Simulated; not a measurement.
**B2H3SCl: an energy map over angle B1–S2–B3 and change of the bonds S2–B1, S2–B3, all alike**

A grid of calculations on B2ClH3S, SMILES BSBCl, to see where the energy is lowest and how it rises around there.

Program: an electronic-structure code. Level of theory: RKS PBE-D4/def2-TZVP. These are calculated values, not measurements.

### Step 1. The starting structure

SMILES `BSBCl`, 7 atoms, charge 0, spin multiplicity 1.

Atoms are counted from 1 here; the program's logs count them from 0.

Bond lengths: B1–S2 1.804 Å, B1–H5 1.210 Å, B1–H6 1.212 Å, S2–B3 1.829 Å, B3–Cl4 1.747 Å, B3–H7 1.211 Å. Angles: S2–B1–H5 121.7°, S2–B1–H6 115.0°, H5–B1–H6 123.4°, B1–S2–B3 107.4°, S2–B3–Cl4 125.4°, S2–B3–H7 116.0°, Cl4–B3–H7 118.7°.

Geometry (Å):

```
atom    x (Å)    y (Å)    z (Å)
  B1   0.1607  -0.4914  -1.3851
  S2  -1.0145   0.4534  -0.3950
  B3  -0.3367   0.5668   1.3000
 Cl4   1.1710  -0.1343   1.8352
  H5   1.1848  -0.9268  -0.9107
  H6  -0.1571  -0.6487  -2.5437
  H7  -1.0080   1.1810   2.0994
```

This geometry comes from a loose relaxation at PBE in a small basis, which is not shown.

### Step 2. Relaxing the molecule

Contents of input.yaml:

```yaml
crystal:
  periodic: [false, false, false]
  atoms:
    - { symbol: B, position_ang: [0.16066, -0.491364, -1.385097] }
    - { symbol: S, position_ang: [-1.014527, 0.453372, -0.395022] }
    - { symbol: B, position_ang: [-0.336741, 0.566786, 1.299955] }
    - { symbol: Cl, position_ang: [1.170968, -0.134299, 1.835231] }
    - { symbol: H, position_ang: [1.18479, -0.926841, -0.910747] }
    - { symbol: H, position_ang: [-0.157125, -0.648695, -2.543706] }
    - { symbol: H, position_ang: [-1.008016, 1.181041, 2.099396] }
basis:
  gaussian: { orbitals: def2-TZVP }
hamiltonian:
  xc: pbe
  dispersion: d4
output:
  forces: true
relax:
  f_tol: 0.003
  max_steps: 120
```

Started as:

```console
$ dft run input.yaml --threads 1 --pin off --max-ram 2560MiB --backend cpu --events-out ev --progress --plain --runs-dir out
```

Log:

```text
Warning: RAYON_NUM_THREADS=1 ignored (pool sized by the plan → 1); use --threads N
The last accepted step is kept in <dir> (removed where the run ends without a failure and the disk answers)
Engine: dft, aarch64-unknown-linux-gnu
Functional definition: PBE
  parameter kappa = 0.804
  parameter beta = 0.06672455060314922
  exchange = pbe_x(kappa = kappa, mu = beta*pi^2/3)
  correlation = pbe_c(beta = beta)
987 factors; their error is unknown
mean field evaluation 1: about -24746.4246 eV, gradient 3.3e1 eV
mean field evaluation 2: about -24743.3393 eV, gradient 4.6e1 eV
mean field evaluation 4: about -24750.0409 eV, gradient 2.7e0 eV
mean field evaluation 8: about -24750.0604 eV, gradient 1.4e-1 eV
mean field evaluation 16: about -24750.0465 eV, gradient 2.2e-4 eV
mean field -24750.04650714 eV, -909.5474329533 hartree, gradient 1.9e-5 eV, S^2 0.000000; 0 other end points of the search recorded, 0 dependent functions left out
the calculation of the forces begins
reference -24750.04654908 eV, -909.5474344946 hartree; 23, 23 occupied and 131, 131 virtual orbitals, 987 factors
relax step   1: F+E_penalty+E_count = -24750.21194009 eV  Δ(F+E_penalty+E_count) = +0.000e0 eV  max|allowed force component| = 3.032e-1 eV/Å  Δτ_max = 0.0000 Å  (29 SCF iters, accepted)
these checks for a lower state are left out or cut short: starts, cluster_reference, orbital_swaps, neighbouring_geometries, increment
987 factors; their error is unknown
mean field -24750.05436667 eV, -909.5477217856 hartree, gradient 9.9e-6 eV, S^2 0.000000; 0 other end points of the search recorded, 0 dependent functions left out
the calculation of the forces begins
reference -24750.05440852 eV, -909.5477233235 hartree; 23, 23 occupied and 131, 131 virtual orbitals, 987 factors
relax step   2: F+E_penalty+E_count = -24750.21989184 eV  Δ(F+E_penalty+E_count) = -7.952e-3 eV  max|allowed force component| = 8.894e-2 eV/Å  Δτ_max = 0.0139 Å  (32 SCF iters, accepted)
these checks for a lower state are left out or cut short: starts, cluster_reference, orbital_swaps, neighbouring_geometries, increment
987 factors; their error is unknown
mean field evaluation 32: about -24750.0541 eV, gradient 1.1e-5 eV
mean field -24750.05405563 eV, -909.5477103552 hartree, gradient 1.1e-5 eV, S^2 0.000000; 0 other end points of the search recorded, 0 dependent functions left out
the calculation of the forces begins
reference -24750.05409742 eV, -909.5477118911 hartree; 23, 23 occupied and 131, 131 virtual orbitals, 987 factors
relax step   3: F+E_penalty+E_count = -24750.21977468 eV  Δ(F+E_penalty+E_count) = +1.172e-4 eV  max|allowed force component| = 1.175e-1 eV/Å  Δτ_max = 0.0149 Å  (31 SCF iters, rejected (line search))
these checks for a lower state are left out or cut short: starts, cluster_reference, orbital_swaps, neighbouring_geometries, increment
987 factors; their error is unknown
mean field -24750.05497328 eV, -909.5477440782 hartree, gradient 9.8e-6 eV, S^2 0.000000; 0 other end points of the search recorded, 0 dependent functions left out
the calculation of the forces begins
reference -24750.05501511 eV, -909.5477456155 hartree; 23, 23 occupied and 131, 131 virtual orbitals, 987 factors
relax step   4: F+E_penalty+E_count = -24750.22049630 eV  Δ(F+E_penalty+E_count) = -6.045e-4 eV  max|allowed force component| = 4.998e-2 eV/Å  Δτ_max = 0.0075 Å  (32 SCF iters, accepted)
these checks for a lower state are left out or cut short: starts, cluster_reference, orbital_swaps, neighbouring_geometries, increment
987 factors; their error is unknown
mean field -24750.05513489 eV, -909.5477500174 hartree, gradient 9.8e-6 eV, S^2 0.000000; 0 other end points of the search recorded, 0 dependent functions left out
the calculation of the forces begins
reference -24750.05517669 eV, -909.5477515535 hartree; 23, 23 occupied and 131, 131 virtual orbitals, 987 factors
relax step   5: F+E_penalty+E_count = -24750.22084676 eV  Δ(F+E_penalty+E_count) = -3.505e-4 eV  max|allowed force component| = 9.596e-3 eV/Å  Δτ_max = 0.0080 Å  (32 SCF iters, accepted)
these checks for a lower state are left out or cut short: starts, cluster_reference, orbital_swaps, neighbouring_geometries, increment
987 factors; their error is unknown
mean field -24750.05514435 eV, -909.5477503650 hartree, gradient 2.0e-5 eV, S^2 0.000000; 0 other end points of the search recorded, 0 dependent functions left out
the calculation of the forces begins
reference -24750.05518615 eV, -909.5477519011 hartree; 23, 23 occupied and 131, 131 virtual orbitals, 987 factors
relax step   6: F+E_penalty+E_count = -24750.22084692 eV  Δ(F+E_penalty+E_count) = -1.583e-7 eV  max|allowed force component| = 6.091e-3 eV/Å  Δτ_max = 0.0020 Å  (24 SCF iters, accepted)
these checks for a lower state are left out or cut short: starts, cluster_reference, orbital_swaps, neighbouring_geometries, increment
987 factors; their error is unknown
mean field -24750.05513409 eV, -909.5477499881 hartree, gradient 1.9e-5 eV, S^2 0.000000; 0 other end points of the search recorded, 0 dependent functions left out
the calculation of the forces begins
reference -24750.05517589 eV, -909.5477515239 hartree; 23, 23 occupied and 131, 131 virtual orbitals, 987 factors
relax step   7: F+E_penalty+E_count = -24750.22084958 eV  Δ(F+E_penalty+E_count) = -2.664e-6 eV  max|allowed force component| = 3.463e-3 eV/Å  Δτ_max = 0.0024 Å  (24 SCF iters, accepted)
these checks for a lower state are left out or cut short: starts, cluster_reference, orbital_swaps, neighbouring_geometries, increment
987 factors; their error is unknown
mean field evaluation 64: about -24750.0551 eV, gradient 2.1e-5 eV
mean field -24750.05513849 eV, -909.5477501495 hartree, gradient 2.1e-5 eV, S^2 0.000000; 0 other end points of the search recorded, 0 dependent functions left out
the calculation of the forces begins
reference -24750.05518028 eV, -909.5477516854 hartree; 23, 23 occupied and 131, 131 virtual orbitals, 987 factors
relax step   8: F+E_penalty+E_count = -24750.22085254 eV  Δ(F+E_penalty+E_count) = -2.953e-6 eV  max|allowed force component| = 3.414e-4 eV/Å  Δτ_max = 0.0012 Å  (22 SCF iters, accepted)
987 factors; their error is unknown
mean field -24750.05513849 eV, -909.5477501495 hartree, gradient 2.0e-5 eV, S^2 0.000000; 1 other end points of the search recorded, 0 dependent functions left out
the calculation of the forces begins
reference -24750.05518028 eV, -909.5477516855 hartree; 23, 23 occupied and 131, 131 virtual orbitals, 987 factors
Total energy: -24750.22089433 eV, -909.5538415645 hartree
Atom 0 at     0.158412    -0.489205    -1.381056 Å, force     0.000170     0.000171    -0.000341 eV/Å
Atom 1 at    -1.011526     0.455615    -0.395586 Å, force    -0.000287     0.000148    -0.000170 eV/Å
Atom 2 at    -0.336565     0.564315     1.293526 Å, force    -0.000085    -0.000007     0.000307 eV/Å
Atom 3 at     1.168581    -0.128524     1.834088 Å, force    -0.000130     0.000138    -0.000082 eV/Å
Atom 4 at     1.167404    -0.921548    -0.910559 Å, force     0.000149    -0.000290    -0.000102 eV/Å
Atom 5 at    -0.148280    -0.648258    -2.527567 Å, force     0.000050    -0.000142     0.000159 eV/Å
Atom 6 at    -0.998018     1.167605     2.087164 Å, force     0.000133    -0.000018     0.000230 eV/Å
Dipole moment:    -0.006702     0.003044    -0.002561 e Å
```

It took 31 s on 1 thread of Arm Neoverse V2, shared host; peak memory 0.17 GiB.

Relaxation path:

```csv
step,energy from step 1 (eV),largest force component (eV/Å)
1,0.0000,0.3032
2,-0.0080,0.0889
3,-0.0078,0.1175
4,-0.0086,0.0500
5,-0.0089,0.0096
6,-0.0089,0.0061
7,-0.0089,0.0035
8,-0.0089,0.0003
```

Bonds that changed most:

| bond | before (Å) | after (Å) | change (Å) |
| --- | --- | --- | --- |
| B1–H5 | 1.210 | 1.194 | -0.015 |
| B3–H7 | 1.211 | 1.196 | -0.015 |
| B1–H6 | 1.212 | 1.197 | -0.014 |
| S2–B3 | 1.829 | 1.822 | -0.007 |
| B1–S2 | 1.804 | 1.798 | -0.006 |
| B3–Cl4 | 1.747 | 1.743 | -0.004 |

### Step 3. Plan of the scan

First coordinate, angle B1–S2–B3: 13 values from 62.4 to 152.4 °. Second coordinate, change of the bonds S2–B1, S2–B3, all alike: 13 values from −0.199 to 0.308 Å.

Nothing else is relaxed (all other coordinates rigid). Energies count from the relaxed molecule at the same level. Points are written as (first, second).

Below, 3 of the grid's runs; all are launched alike.

### Step 4. Grid point (107.4°, 0.012 Å)

Contents of input.yaml:

```yaml
crystal:
  periodic: [false, false, false]
  atoms:
    - { symbol: B, position_ang: [0.166231, -0.495512, -1.387619] }
    - { symbol: S, position_ang: [-1.011526, 0.455615, -0.395586] }
    - { symbol: B, position_ang: [-0.332106, 0.565021, 1.304644] }
    - { symbol: Cl, position_ang: [1.173043, -0.127824, 1.845191] }
    - { symbol: H, position_ang: [1.17522, -0.927851, -0.917112] }
    - { symbol: H, position_ang: [-0.140451, -0.654572, -2.534132] }
    - { symbol: H, position_ang: [-0.993551, 1.168309, 2.09829] }
basis:
  gaussian: { orbitals: def2-TZVP }
hamiltonian:
  xc: pbe
  dispersion: d4
output:
  forces: true
```

Started as:

```console
$ dft run input.yaml --threads 1 --pin off --max-ram 2560MiB --backend cpu --events-out ev --progress --plain --runs-dir out
```

Log:

```text
Warning: RAYON_NUM_THREADS=1 ignored (pool sized by the plan → 1); use --threads N
Engine: dft, aarch64-unknown-linux-gnu
Functional definition: PBE
  parameter kappa = 0.804
  parameter beta = 0.06672455060314922
  exchange = pbe_x(kappa = kappa, mu = beta*pi^2/3)
  correlation = pbe_c(beta = beta)
987 factors; their error is unknown
mean field evaluation 1: about -24746.3071 eV, gradient 3.3e1 eV
mean field evaluation 2: about -24743.1372 eV, gradient 4.7e1 eV
mean field evaluation 4: about -24750.0456 eV, gradient 2.8e0 eV
mean field evaluation 8: about -24750.0663 eV, gradient 1.4e-1 eV
mean field evaluation 16: about -24750.0527 eV, gradient 2.2e-4 eV
mean field -24750.05267452 eV, -909.5476596002 hartree, gradient 7.8e-5 eV, S^2 0.000000; 0 other end points of the search recorded, 0 dependent functions left out
the calculation of the forces begins
reference -24750.05271638 eV, -909.5476611387 hartree; 23, 23 occupied and 131, 131 virtual orbitals, 987 factors
Total energy: -24750.21789030 eV, -909.5537311682 hartree
Atom 0 at     0.166231    -0.495512    -1.387619 Å, force    -0.142270     0.120220     0.136972 eV/Å
Atom 1 at    -1.011526     0.455615    -0.395586 Å, force     0.234511    -0.111279     0.072054 eV/Å
Atom 2 at    -0.332106     0.565021     1.304644 Å, force    -0.060283    -0.022474    -0.194421 eV/Å
Atom 3 at     1.173043    -0.127824     1.845191 Å, force    -0.013855     0.001655    -0.021593 eV/Å
Atom 4 at     1.175220    -0.927851    -0.917112 Å, force    -0.002425     0.004881     0.012756 eV/Å
Atom 5 at    -0.140451    -0.654572    -2.534132 Å, force    -0.009726     0.007009     0.005827 eV/Å
Atom 6 at    -0.993551     1.168309     2.098290 Å, force    -0.005952    -0.000012    -0.011595 eV/Å
Dipole moment:    -0.000985     0.000498    -0.000229 e Å
```

Run time: 3.4 s. Hardware: 1 thread of Arm Neoverse V2, shared host; peak memory 0.16 GiB.

On the map this point reads 0.003 eV.

### Step 5. The run at (107.4°, 0.308 Å)

Contents of input.yaml:

```yaml
crystal:
  periodic: [false, false, false]
  atoms:
    - { symbol: B, position_ang: [0.358843, -0.651061, -1.549858] }
    - { symbol: S, position_ang: [-1.011526, 0.455615, -0.395586] }
    - { symbol: B, position_ang: [-0.222463, 0.582676, 1.579021] }
    - { symbol: Cl, position_ang: [1.282685, -0.110168, 2.119568] }
    - { symbol: H, position_ang: [1.367832, -1.083399, -1.07935] }
    - { symbol: H, position_ang: [0.052161, -0.81012, -2.69637] }
    - { symbol: H, position_ang: [-0.883909, 1.185965, 2.372667] }
basis:
  gaussian: { orbitals: def2-TZVP }
hamiltonian:
  xc: pbe
  dispersion: d4
output:
  forces: true
```

Started as:

```console
$ dft run input.yaml --threads 1 --pin off --max-ram 2560MiB --backend cpu --events-out ev --progress --plain --runs-dir out
```

Log:

```text
Warning: RAYON_NUM_THREADS=1 ignored (pool sized by the plan → 1); use --threads N
Engine: dft, aarch64-unknown-linux-gnu
Functional definition: PBE
  parameter kappa = 0.804
  parameter beta = 0.06672455060314922
  exchange = pbe_x(kappa = kappa, mu = beta*pi^2/3)
  correlation = pbe_c(beta = beta)
987 factors; their error is unknown
mean field evaluation 1: about -24746.0767 eV, gradient 2.8e1 eV
mean field evaluation 2: about -24743.8867 eV, gradient 3.8e1 eV
mean field evaluation 4: about -24748.7338 eV, gradient 4.7e0 eV
mean field evaluation 8: about -24748.8036 eV, gradient 2.2e-1 eV
mean field evaluation 16: about -24748.7894 eV, gradient 2.7e-4 eV
mean field -24748.78936825 eV, -909.5012339514 hartree, gradient 6.8e-5 eV, S^2 0.000000; 0 other end points of the search recorded, 0 dependent functions left out
the calculation of the forces begins
reference -24748.78941223 eV, -909.5012355675 hartree; 23, 23 occupied and 131, 131 virtual orbitals, 987 factors
Total energy: -24748.94032384 eV, -909.5067814670 hartree
Atom 0 at     0.358843    -0.651061    -1.549858 Å, force    -1.768474     1.484057     1.681123 eV/Å
Atom 1 at    -1.011526     0.455615    -0.395586 Å, force     3.105781    -1.476515     0.946298 eV/Å
Atom 2 at    -0.222463     0.582676     1.579021 Å, force    -0.595046    -0.349199    -2.362901 eV/Å
Atom 3 at     1.282685    -0.110168     2.119568 Å, force    -0.315836     0.067844    -0.381433 eV/Å
Atom 4 at     1.367832    -1.083399    -1.079350 Å, force    -0.073467     0.112158     0.245093 eV/Å
Atom 5 at     0.052161    -0.810120    -2.696370 Å, force    -0.214484     0.152038     0.108248 eV/Å
Atom 6 at    -0.883909     1.185965     2.372667 Å, force    -0.138474     0.009617    -0.236427 eV/Å
Dipole moment:     0.147633    -0.065080     0.062616 e Å
```

Wall time 3.2 s (1 thread of Arm Neoverse V2, shared host); peak memory 0.16 GiB.

That is 1.3 eV from the zero.

### Step 6. Grid point (77.4°, 0.181 Å)

Contents of input.yaml:

```yaml
crystal:
  periodic: [false, false, false]
  atoms:
    - { symbol: B, position_ang: [0.53529, -0.601021, -1.03362] }
    - { symbol: S, position_ang: [-1.011526, 0.455615, -0.395586] }
    - { symbol: B, position_ang: [0.118727, 0.295237, 1.250531] }
    - { symbol: Cl, position_ang: [1.646885, -0.535923, 1.358234] }
    - { symbol: H, position_ang: [1.434409, -0.896767, -0.305285] }
    - { symbol: H, position_ang: [0.49978, -0.915354, -2.188513] }
    - { symbol: H, position_ang: [-0.308471, 0.822062, 2.236075] }
basis:
  gaussian: { orbitals: def2-TZVP }
hamiltonian:
  xc: pbe
  dispersion: d4
output:
  forces: true
```

Started as:

```console
$ dft run input.yaml --threads 1 --pin off --max-ram 2560MiB --backend cpu --events-out ev --progress --plain --runs-dir out
```

Log:

```text
Warning: RAYON_NUM_THREADS=1 ignored (pool sized by the plan → 1); use --threads N
Engine: dft, aarch64-unknown-linux-gnu
Functional definition: PBE
  parameter kappa = 0.804
  parameter beta = 0.06672455060314922
  exchange = pbe_x(kappa = kappa, mu = beta*pi^2/3)
  correlation = pbe_c(beta = beta)
987 factors; their error is unknown
mean field evaluation 1: about -24743.3304 eV, gradient 3.7e1 eV
mean field evaluation 2: about -24734.3066 eV, gradient 6.5e1 eV
mean field evaluation 4: about -24747.6726 eV, gradient 6.5e0 eV
mean field evaluation 8: about -24747.8082 eV, gradient 2.2e-1 eV
mean field evaluation 16: about -24747.7943 eV, gradient 3.2e-4 eV
mean field -24747.79434375 eV, -909.4646674753 hartree, gradient 1.2e-5 eV, S^2 0.000000; 0 other end points of the search recorded, 0 dependent functions left out
the calculation of the forces begins
reference -24747.79438458 eV, -909.4646689760 hartree; 23, 23 occupied and 131, 131 virtual orbitals, 987 factors
Total energy: -24747.96739709 eV, -909.4710270681 hartree
Atom 0 at     0.535290    -0.601021    -1.033620 Å, force    -2.238141     0.622800    -2.211647 eV/Å
Atom 1 at    -1.011526     0.455615    -0.395586 Å, force     4.118109    -1.894233     1.475321 eV/Å
Atom 2 at     0.118727     0.295237     1.250531 Å, force    -1.708097     0.723321    -0.826586 eV/Å
Atom 3 at     1.646885    -0.535923     1.358234 Å, force     0.737894     0.785774     4.157659 eV/Å
Atom 4 at     1.434409    -0.896767    -0.305285 Å, force    -0.783586    -0.255119    -2.411038 eV/Å
Atom 5 at     0.499780    -0.915354    -2.188513 Å, force    -0.229910     0.076756    -0.180946 eV/Å
Atom 6 at    -0.308471     0.822062     2.236075 Å, force     0.103731    -0.059299    -0.002763 eV/Å
Dipole moment:     0.082058    -0.021047     0.087144 e Å
```

Run time: 3.5 s. Hardware: 1 thread of Arm Neoverse V2, shared host; peak memory 0.17 GiB.

That is 2.3 eV from the zero.

### Step 7. Energy over the grid

165 points were computed, and 4 have no value (skipped by design, atoms too close, or no result). Energies in eV, from the relaxed molecule at the same level:

```csv
"change of the bonds S2–B1, S2–B3, all alike (Å) ↓, angle B1–S2–B3 (°) →",62.4,69.9,77.4,84.9,92.4,99.9,107.4,114.9,122.4,129.9,137.4,144.9,152.4
0.308,9.7,4.4,2.4,1.6,1.3,1.2,1.3,1.4,1.5,1.7,1.9,2.1,2.3
0.265,10.4,4.6,2.3,1.4,1.1,1.0,1.0,1.1,1.2,1.4,1.6,1.8,2.0
0.223,11.3,4.8,2.2,1.2,0.8,0.7,0.8,0.8,1.0,1.1,1.3,1.6,1.8
0.181,12.3,5.1,2.3,1.1,0.7,0.5,0.5,0.6,0.7,0.9,1.1,1.3,1.6
0.139,13.4,5.5,2.3,1.0,0.5,0.3,0.3,0.4,0.5,0.7,0.9,1.2,1.4
0.097,14.8,5.9,2.5,1.0,0.4,0.2,0.2,0.2,0.4,0.6,0.8,1.0,1.2
0.054,16.4,6.6,2.7,1.0,0.3,0.1,0.1,0.1,0.3,0.4,0.6,0.9,1.1
0.012,18.3,7.3,3.0,1.2,0.4,0.1,0.0,0.1,0.2,0.4,0.6,0.8,1.1
−0.030,20.5,8.2,3.5,1.4,0.5,0.1,0.0,0.1,0.2,0.4,0.6,0.8,1.1
−0.072,–,9.3,4.0,1.7,0.7,0.3,0.1,0.2,0.3,0.4,0.7,0.9,1.1
−0.115,–,10.7,4.8,2.2,1.0,0.5,0.3,0.3,0.5,0.6,0.8,1.1,1.3
−0.157,–,12.3,5.7,2.8,1.5,0.9,0.7,0.7,0.8,0.9,1.1,1.4,1.6
−0.199,–,14.3,6.9,3.6,2.1,1.4,1.2,1.1,1.2,1.4,1.6,1.8,2.1
```

On the same grid, dipole moment (D):

```csv
"change of the bonds S2–B1, S2–B3, all alike (Å) ↓, angle B1–S2–B3 (°) →",62.4,69.9,77.4,84.9,92.4,99.9,107.4,114.9,122.4,129.9,137.4,144.9,152.4
0.308,1.57,1.22,1.00,0.90,0.86,0.84,0.83,0.82,0.80,0.77,0.73,0.67,0.61
0.265,1.46,1.09,0.85,0.75,0.71,0.71,0.71,0.70,0.70,0.68,0.65,0.61,0.55
0.223,1.37,0.97,0.71,0.60,0.57,0.57,0.59,0.60,0.60,0.59,0.57,0.54,0.49
0.181,1.36,0.86,0.58,0.46,0.43,0.44,0.47,0.49,0.50,0.51,0.50,0.47,0.43
0.139,1.44,0.75,0.47,0.32,0.29,0.31,0.35,0.38,0.40,0.42,0.42,0.40,0.36
0.097,1.55,0.67,0.39,0.21,0.16,0.18,0.23,0.27,0.31,0.33,0.34,0.33,0.30
0.054,1.69,0.59,0.36,0.17,0.07,0.06,0.11,0.17,0.21,0.25,0.26,0.26,0.24
0.012,1.82,0.52,0.38,0.23,0.15,0.08,0.01,0.06,0.12,0.16,0.19,0.19,0.18
−0.030,1.94,0.46,0.44,0.34,0.27,0.20,0.12,0.04,0.04,0.09,0.12,0.13,0.13
−0.072,–,0.40,0.52,0.46,0.40,0.32,0.22,0.14,0.07,0.05,0.07,0.09,0.09
−0.115,–,0.33,0.60,0.58,0.52,0.43,0.33,0.24,0.16,0.10,0.08,0.09,0.10
−0.157,–,0.16,0.67,0.70,0.64,0.54,0.43,0.33,0.24,0.17,0.14,0.13,0.13
−0.199,–,0.23,0.73,0.80,0.75,0.65,0.53,0.41,0.32,0.25,0.20,0.18,0.18
```

The largest force on an atom (eV/Å) at each point:

```tsv
change of the bonds S2–B1, S2–B3, all alike (Å) ↓, angle B1–S2–B3 (°) →	62.4	69.9	77.4	84.9	92.4	99.9	107.4	114.9	122.4	129.9	137.4	144.9	152.4
0.308	23	8	6	5	5	4	4	3	3	3	3	3	3
0.265	27	9	5	5	5	4	3	3	3	3	3	3	3
0.223	31	10	5	5	4	4	3	3	3	3	3	2	2
0.181	35	11	5	4	4	3	3	2	2	2	2	2	2
0.139	39	13	5	4	3	3	2	2	2	2	2	2	2
0.097	45	15	6	3	3	2	2	2	2	2	2	2	2
0.054	52	17	7	2	2	2	1	1	1	1	1	2	2
0.012	60	19	7	3	1	1	0	1	1	1	2	2	2
−0.030	70	22	9	3	2	1	1	1	2	2	2	3	3
−0.072	–	25	10	4	3	2	2	2	3	3	3	3	3
−0.115	–	29	11	5	4	3	4	4	4	4	4	4	4
−0.157	–	33	13	7	6	5	5	5	6	6	6	5	5
−0.199	–	38	14	9	8	8	8	7	7	7	7	6	6
```

### Step 8. Outcome

```
                                            quantity                                                                             value
                                        lowest point                                                       (107.4°, 0.012 Å), 0.003 eV
highest computed point (blank points may lie higher)                                       (62.4°, −0.030 Å), 20.5 eV above the lowest
                                   dipole moment (D)  0.01 at (107.4°, 0.012 Å) to 1.94 at (62.4°, −0.030 Å); 0.01 at the lowest point
                     largest force on an atom (eV/Å)          0 at (107.4°, 0.012 Å) to 70 at (62.4°, −0.030 Å); 0 at the lowest point
                             time for the whole task                                                   11 min on 1 thread, shared host
```

**Reading.** The lowest computed point is at (107.4°, 0.012 Å), 0.003 eV from the relaxed molecule at the same level. The grid is coarse, so the true minimum lies between grid points and may sit elsewhere than the lowest one. It is the only kind of minimum in the scanned range. The highest computed point, (62.4°, −0.030 Å), lies 20.5 eV above the lowest. Round the minimum the valley is somewhat tilted: raising angle B1–S2–B3 shifts the best value of the second coordinate downwards (coupling k₁₂/√(k₁₁k₂₂) about 0.2).
